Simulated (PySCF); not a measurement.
# ClFH₄Si₂: core binding energies at several levels of theory, part 2 of 4

PySCF 2.14.0. Atoms count from 0.

### 5 Core-electron binding energies: PBE0, X2C

The job: settings as JSON, then the geometry in Å.

```
{"job": {"kind": "xps", "xc": "PBE0"}, "charge": 0, "multiplicity": 1}
F     -1.824949    -1.297621    -0.693316
Si    -1.172367    -0.032532     0.103917
Si     1.150564    -0.081875    -0.184278
Cl     1.852760     1.584747     0.845049
H     -1.523159    -0.146828     1.548554
H     -1.740804     1.226811    -0.455934
H      1.546340     0.035063    -1.617106
H      1.771491    -1.305397     0.399352
```

With the program's defaults for keys left out, this is: delta-SCF UKS PBE0, pcX-2 on the ionised atom, pcseg-1 elsewhere, spin-free X2C.

The program printed:

```text
ground state, core basis on atom 0 (F), 119 functions
  cycle   1  E = -1143.41868241  |g| = 5.85e-01
  cycle   2  E = -1143.32593637  |g| = 9.86e-01
  cycle   3  E = -1143.48077385  |g| = 5.66e-02
  cycle   4  E = -1143.48148084  |g| = 2.57e-02
  cycle   5  E = -1143.48167803  |g| = 2.66e-03
  cycle   6  E = -1143.48167968  |g| = 5.01e-04
  cycle   7  E = -1143.48168201  |g| = 1.26e-04
  E(ground) = -1143.48165100 Eh
hole in F 1s of atom 0
  cycle   1  E = -1117.16047682  |g| = 2.60e+00
  cycle   2  E = -1117.28544776  |g| = 1.98e+00
  cycle   3  E = -1118.05236820  |g| = 2.29e-01
  cycle   4  E = -1118.06403960  |g| = 8.60e-02
  cycle   5  E = -1118.06904226  |g| = 1.57e-02
  cycle   6  E = -1118.06918672  |g| = 4.68e-03
  cycle   7  E = -1118.06919991  |g| = 7.17e-04
  cycle   8  E = -1118.06920091  |g| = 1.92e-04
  E(ion) = -1118.06907021 Eh   <S^2> = 0.7551   hole on atom = 1.000   binding energy = 691.512 eV
ground state, core basis on atom 1 (Si), 130 functions
  cycle   1  E = -1143.50024880  |g| = 2.21e-01
  cycle   2  E = -1143.49930713  |g| = 1.12e-01
  cycle   3  E = -1143.49990509  |g| = 9.14e-02
  cycle   4  E = -1143.50123670  |g| = 5.53e-03
  cycle   5  E = -1143.50124152  |g| = 4.85e-04
  E(ground) = -1143.50111812 Eh
hole in Si 1s of atom 1
  cycle   1  E = -1074.59391643  |g| = 4.38e+00
  cycle   2  E = -1074.93760054  |g| = 1.93e+00
  cycle   3  E = -1075.46112670  |g| = 6.37e-01
  cycle   4  E = -1075.63574619  |g| = 2.96e-01
  cycle   5  E = -1075.66481746  |g| = 9.68e-02
  cycle   6  E = -1075.66871910  |g| = 1.45e-02
  cycle   7  E = -1075.66881755  |g| = 5.91e-03
  cycle   8  E = -1075.66884092  |g| = 7.66e-04
  cycle   9  E = -1075.66884235  |g| = 2.08e-04
  E(ion) = -1075.66870470 Eh   <S^2> = 0.7519   hole on atom = 1.000   binding energy = 1845.814 eV
hole in Si 2p of atom 1
  cycle   1  E = -1139.20652872  |g| = 1.22e+00
  cycle   2  E = -1139.22865630  |g| = 9.41e-01
  cycle   3  E = -1139.50291952  |g| = 2.45e-01
  cycle   4  E = -1139.52700570  |g| = 9.55e-02
  cycle   5  E = -1139.52972333  |g| = 2.90e-02
  cycle   6  E = -1139.53014230  |g| = 6.40e-03
  cycle   7  E = -1139.53016956  |g| = 1.02e-03
  cycle   8  E = -1139.53016999  |g| = 4.11e-04
  E(ion) = -1139.53000550 Eh   <S^2> = 0.7521   hole on atom = 1.002   binding energy = 108.059 eV
  2p3/2 = 107.798 eV   2p1/2 = 108.417 eV
ground state, core basis on atom 2 (Si), 130 functions
  cycle   1  E = -1143.49522392  |g| = 2.08e-01
  cycle   2  E = -1143.49525161  |g| = 3.09e-02
  cycle   3  E = -1143.49520487  |g| = 3.21e-02
  cycle   4  E = -1143.49540538  |g| = 5.61e-03
  cycle   5  E = -1143.49540948  |g| = 8.97e-04
  cycle   6  E = -1143.49540852  |g| = 9.51e-05
  E(ground) = -1143.49545081 Eh
hole in Si 1s of atom 2
  cycle   1  E = -1074.58969578  |g| = 4.38e+00
  cycle   2  E = -1074.87322989  |g| = 1.97e+00
  cycle   3  E = -1075.39050160  |g| = 6.84e-01
  cycle   4  E = -1075.63309367  |g| = 2.63e-01
  cycle   5  E = -1075.67390735  |g| = 5.39e-02
  cycle   6  E = -1075.67499207  |g| = 2.38e-02
  cycle   7  E = -1075.67517505  |g| = 6.29e-03
  cycle   8  E = -1075.67519599  |g| = 9.95e-04
  cycle   9  E = -1075.67519684  |g| = 1.98e-04
  E(ion) = -1075.67518758 Eh   <S^2> = 0.7520   hole on atom = 1.000   binding energy = 1845.483 eV
hole in Si 2p of atom 2
  cycle   1  E = -1139.20060569  |g| = 1.22e+00
  cycle   2  E = -1139.13921396  |g| = 1.03e+00
  cycle   3  E = -1139.49213165  |g| = 2.56e-01
  cycle   4  E = -1139.53183812  |g| = 6.81e-02
  cycle   5  E = -1139.53430120  |g| = 2.33e-02
  cycle   6  E = -1139.53452123  |g| = 6.32e-03
  cycle   7  E = -1139.53453760  |g| = 1.17e-03
  cycle   8  E = -1139.53453932  |g| = 4.57e-04
  E(ion) = -1139.53451142 Eh   <S^2> = 0.7533   hole on atom = 1.002   binding energy = 107.783 eV
  2p3/2 = 107.515 eV   2p1/2 = 108.135 eV
ground state, core basis on atom 3 (Cl), 130 functions
  cycle   1  E = -1143.61447650  |g| = 3.24e-01
  cycle   2  E = -1143.61460498  |g| = 3.09e-02
  cycle   3  E = -1143.61463255  |g| = 1.82e-02
  cycle   4  E = -1143.61469140  |g| = 3.29e-03
  cycle   5  E = -1143.61469266  |g| = 9.41e-04
  cycle   6  E = -1143.61469572  |g| = 6.55e-05
  E(ground) = -1143.61453123 Eh
hole in Cl 1s of atom 3
  cycle   1  E = -1038.52185682  |g| = 5.51e+00
  cycle   2  E = -1039.25234046  |g| = 1.96e+00
  cycle   3  E = -1039.69139523  |g| = 4.73e-01
  cycle   4  E = -1039.76325141  |g| = 1.47e-01
  cycle   5  E = -1039.77062873  |g| = 6.69e-02
  cycle   6  E = -1039.77207745  |g| = 5.25e-03
  cycle   7  E = -1039.77209025  |g| = 1.90e-03
  cycle   8  E = -1039.77209254  |g| = 2.73e-04
  E(ion) = -1039.77184624 Eh   <S^2> = 0.7512   hole on atom = 1.000   binding energy = 2825.703 eV
hole in Cl 2p of atom 3
  cycle   1  E = -1135.57288860  |g| = 1.66e+00
  cycle   2  E = -1135.75977182  |g| = 1.07e+00
  cycle   3  E = -1136.03115557  |g| = 1.04e-01
  cycle   4  E = -1136.03432869  |g| = 8.18e-02
  cycle   5  E = -1136.03658551  |g| = 2.12e-02
  cycle   6  E = -1136.03677044  |g| = 1.51e-03
  cycle   7  E = -1136.03677307  |g| = 3.92e-04
  E(ion) = -1136.03653026 Eh   <S^2> = 0.7524   hole on atom = 1.001   binding energy = 206.208 eV
  2p3/2 = 205.562 eV   2p1/2 = 207.209 eV
```

Wall time 39 s (1 thread of Arm Neoverse N1, shared host); peak memory 0.47 GiB.

Binding energies by hole, beside the orbital energy of the ground state; the difference holds orbital relaxation and, for a density functional, its self-interaction error:

```
       hole  stands for                    environment  ΔSCF (eV; 2p as the shell's mean)  −ε (eV)   ⟨S²⟩
  F1s on F0          F0          fluorine bonded to Si                             691.51    674.4  0.755
Si1s on Si1         Si1   silicon bonded to F, Si, 2 H                            1845.81   1808.0  0.752
Si2p on Si1         Si1   silicon bonded to F, Si, 2 H                             108.00    100.8  0.752
Si1s on Si2         Si2  silicon bonded to Cl, Si, 2 H                            1845.48   1808.0  0.752
Si2p on Si2         Si2  silicon bonded to Cl, Si, 2 H                             107.72    100.8  0.753
Cl1s on Cl3         Cl3          chlorine bonded to Si                            2825.70   2777.2  0.751
Cl2p on Cl3         Cl3          chlorine bonded to Si                             206.11    197.6  0.752
```

With the spin-orbit splitting: Si1 2p3/2 107.80, 2p1/2 108.42 eV; Si2 2p3/2 107.52, 2p1/2 108.13 eV; Cl3 2p3/2 205.56, 2p1/2 207.21 eV. The table gives each 2p level as the mean over the whole 2p shell (two parts 2p3/2, one part 2p1/2), which differs a little from the single hole in the log.

### 6 X-ray photoelectron lines: PBE, X2C

Same as in step 5 but for these lines:

```diff
@@ -1,2 +1,2 @@
-{"job": {"kind": "xps", "xc": "PBE0"}, "charge": 0, "multiplicity": 1}
+{"job": {"kind": "xps", "xc": "PBE"}, "charge": 0, "multiplicity": 1}
 F     -1.824949    -1.297621    -0.693316
```

Level: delta-SCF UKS PBE, pcX-2 on the ionised atom, pcseg-1 elsewhere, spin-free X2C.

The program printed:

```text
ground state, core basis on atom 0 (F), 119 functions
  cycle   1  E = -1143.32450635  |g| = 6.28e-01
  cycle   2  E = -1143.01770614  |g| = 1.51e+00
  cycle   3  E = -1143.39095006  |g| = 1.04e-01
  cycle   4  E = -1143.39300908  |g| = 6.13e-02
  cycle   5  E = -1143.39415664  |g| = 1.07e-02
  cycle   6  E = -1143.39418984  |g| = 2.91e-03
  cycle   7  E = -1143.39418911  |g| = 5.85e-04
  cycle   8  E = -1143.39418856  |g| = 9.93e-05
  E(ground) = -1143.39408823 Eh
hole in F 1s of atom 0
  cycle   1  E = -1117.07748116  |g| = 2.62e+00
  cycle   2  E = -1116.18089107  |g| = 2.53e+00
  cycle   3  E = -1117.72075322  |g| = 6.18e-01
  cycle   4  E = -1117.73768943  |g| = 5.86e-01
  cycle   5  E = -1117.98448097  |g| = 9.56e-02
  cycle   6  E = -1117.98841573  |g| = 6.17e-02
  cycle   7  E = -1117.99104972  |g| = 6.94e-03
  cycle   8  E = -1117.99108574  |g| = 1.84e-03
  cycle   9  E = -1117.99108907  |g| = 1.69e-04
  E(ion) = -1117.99087022 Eh   <S^2> = 0.7541   hole on atom = 1.000   binding energy = 691.257 eV
ground state, core basis on atom 1 (Si), 130 functions
  cycle   1  E = -1143.41340817  |g| = 2.77e-01
  cycle   2  E = -1143.41119180  |g| = 1.43e-01
  cycle   3  E = -1143.40939420  |g| = 1.74e-01
  cycle   4  E = -1143.41436244  |g| = 1.53e-02
  cycle   5  E = -1143.41439739  |g| = 2.25e-03
  cycle   6  E = -1143.41439960  |g| = 5.39e-04
  cycle   7  E = -1143.41439680  |g| = 1.96e-04
  E(ground) = -1143.41421261 Eh
hole in Si 1s of atom 1
  cycle   1  E = -1074.54316935  |g| = 4.41e+00
  cycle   2  E = -1072.52586092  |g| = 2.76e+00
  cycle   3  E = -1070.61933605  |g| = 2.23e+00
  cycle   4  E = -1075.18029015  |g| = 1.05e+00
  cycle   5  E = -1075.53539288  |g| = 5.00e-01
  cycle   6  E = -1075.62458395  |g| = 6.91e-02
  cycle   7  E = -1075.62726497  |g| = 2.58e-02
  cycle   8  E = -1075.62756276  |g| = 9.51e-03
  cycle   9  E = -1075.62761873  |g| = 2.81e-03
  cycle  10  E = -1075.62762165  |g| = 5.24e-04
  cycle  11  E = -1075.62762383  |g| = 9.48e-05
  E(ion) = -1075.62742080 Eh   <S^2> = 0.7514   hole on atom = 1.000   binding energy = 1844.573 eV
hole in Si 2p of atom 1
  cycle   1  E = -1139.13110357  |g| = 1.23e+00
  cycle   2  E = -1137.16989673  |g| = 1.78e+00
  cycle   3  E = -1139.12589543  |g| = 6.45e-01
  cycle   4  E = -1139.44486591  |g| = 1.57e-01
  cycle   5  E = -1139.43998914  |g| = 2.21e-01
  cycle   6  E = -1139.45736001  |g| = 3.28e-02
  cycle   7  E = -1139.45785483  |g| = 1.24e-02
  cycle   8  E = -1139.45796564  |g| = 2.58e-03
  cycle   9  E = -1139.45797126  |g| = 4.99e-04
  E(ion) = -1139.45773305 Eh   <S^2> = 0.7514   hole on atom = 1.002   binding energy = 107.661 eV
  2p3/2 = 107.386 eV   2p1/2 = 108.014 eV
ground state, core basis on atom 2 (Si), 130 functions
  cycle   1  E = -1143.40837160  |g| = 2.67e-01
  cycle   2  E = -1143.40815781  |g| = 5.54e-02
  cycle   3  E = -1143.40745951  |g| = 7.71e-02
  cycle   4  E = -1143.40868086  |g| = 1.49e-02
  cycle   5  E = -1143.40871397  |g| = 3.41e-03
  cycle   6  E = -1143.40872001  |g| = 5.13e-04
  cycle   7  E = -1143.40871717  |g| = 9.92e-05
  E(ground) = -1143.40874344 Eh
hole in Si 1s of atom 2
  cycle   1  E = -1074.53881974  |g| = 4.42e+00
  cycle   2  E = -1074.05785742  |g| = 2.52e+00
  cycle   3  E = -1074.75828096  |g| = 1.13e+00
  cycle   4  E = -1075.47702206  |g| = 5.24e-01
  cycle   5  E = -1075.61624102  |g| = 1.98e-01
  cycle   6  E = -1075.63066745  |g| = 8.81e-02
  cycle   7  E = -1075.63279226  |g| = 3.16e-02
  cycle   8  E = -1075.63344472  |g| = 5.17e-03
  cycle   9  E = -1075.63345827  |g| = 1.17e-03
  cycle  10  E = -1075.63345946  |g| = 1.52e-04
  E(ion) = -1075.63342660 Eh   <S^2> = 0.7515   hole on atom = 1.000   binding energy = 1844.260 eV
hole in Si 2p of atom 2
  cycle   1  E = -1139.12512810  |g| = 1.23e+00
  cycle   2  E = -1138.59619441  |g| = 1.45e+00
  cycle   3  E = -1139.33237727  |g| = 4.37e-01
  cycle   4  E = -1139.44890897  |g| = 1.51e-01
  cycle   5  E = -1139.45990003  |g| = 6.58e-02
  cycle   6  E = -1139.46191185  |g| = 2.13e-02
  cycle   7  E = -1139.46209835  |g| = 4.03e-03
  cycle   8  E = -1139.46210763  |g| = 1.18e-03
  cycle   9  E = -1139.46210717  |g| = 1.49e-04
  E(ion) = -1139.46205042 Eh   <S^2> = 0.7520   hole on atom = 1.002   binding energy = 107.395 eV
  2p3/2 = 107.111 eV   2p1/2 = 107.741 eV
ground state, core basis on atom 3 (Cl), 130 functions
  cycle   1  E = -1143.52884785  |g| = 4.13e-01
  cycle   2  E = -1143.52890096  |g| = 5.05e-02
  cycle   3  E = -1143.52878399  |g| = 4.36e-02
  cycle   4  E = -1143.52920951  |g| = 9.91e-03
  cycle   5  E = -1143.52923189  |g| = 4.27e-03
  cycle   6  E = -1143.52923281  |g| = 3.18e-04
  E(ground) = -1143.52901852 Eh
hole in Cl 1s of atom 3
  cycle   1  E = -1038.48083887  |g| = 5.56e+00
  cycle   2  E = -1038.67830080  |g| = 2.42e+00
  cycle   3  E = -1039.23157658  |g| = 1.05e+00
  cycle   4  E = -1039.64810017  |g| = 4.95e-01
  cycle   5  E = -1039.71142799  |g| = 2.85e-01
  cycle   6  E = -1039.74060592  |g| = 2.41e-02
  cycle   7  E = -1039.74088332  |g| = 1.17e-02
  cycle   8  E = -1039.74098024  |g| = 2.09e-03
  cycle   9  E = -1039.74098195  |g| = 4.15e-04
  E(ion) = -1039.74066998 Eh   <S^2> = 0.7509   hole on atom = 1.000   binding energy = 2824.225 eV
hole in Cl 2p of atom 3
  cycle   1  E = -1135.49940663  |g| = 1.67e+00
  cycle   2  E = -1135.32746227  |g| = 1.42e+00
  cycle   3  E = -1135.89939977  |g| = 3.67e-01
  cycle   4  E = -1135.94243287  |g| = 2.69e-01
  cycle   5  E = -1135.96422088  |g| = 7.41e-02
  cycle   6  E = -1135.96717644  |g| = 1.05e-02
  cycle   7  E = -1135.96723354  |g| = 2.63e-03
  cycle   8  E = -1135.96723503  |g| = 9.36e-04
  cycle   9  E = -1135.96723702  |g| = 9.75e-05
  E(ion) = -1135.96692976 Eh   <S^2> = 0.7514   hole on atom = 1.001   binding energy = 205.775 eV
  2p3/2 = 205.100 eV   2p1/2 = 206.761 eV
```

Run time: 21 s. Hardware: 1 thread of Arm Neoverse N1, shared host; peak memory 0.47 GiB.

The holes in one table. −ε is the ground-state orbital energy:

```
       hole  stands for                    environment  ΔSCF (eV; 2p as the shell's mean)  −ε (eV)   ⟨S²⟩
  F1s on F0          F0          fluorine bonded to Si                             691.26    660.5  0.754
Si1s on Si1         Si1   silicon bonded to F, Si, 2 H                            1844.57   1784.8  0.751
Si2p on Si1         Si1   silicon bonded to F, Si, 2 H                             107.60     95.3  0.751
Si1s on Si2         Si2  silicon bonded to Cl, Si, 2 H                            1844.26   1784.7  0.752
Si2p on Si2         Si2  silicon bonded to Cl, Si, 2 H                             107.32     95.2  0.752
Cl1s on Cl3         Cl3          chlorine bonded to Si                            2824.22   2748.6  0.751
Cl2p on Cl3         Cl3          chlorine bonded to Si                             205.65    190.3  0.751
```

With the spin-orbit splitting: Si1 2p3/2 107.39, 2p1/2 108.01 eV; Si2 2p3/2 107.11, 2p1/2 107.74 eV; Cl3 2p3/2 205.10, 2p1/2 206.76 eV. The table gives each 2p level as the mean over the whole 2p shell (two parts 2p3/2, one part 2p1/2), which differs a little from the single hole in the log.

(Part 2 of 4 ends here.)
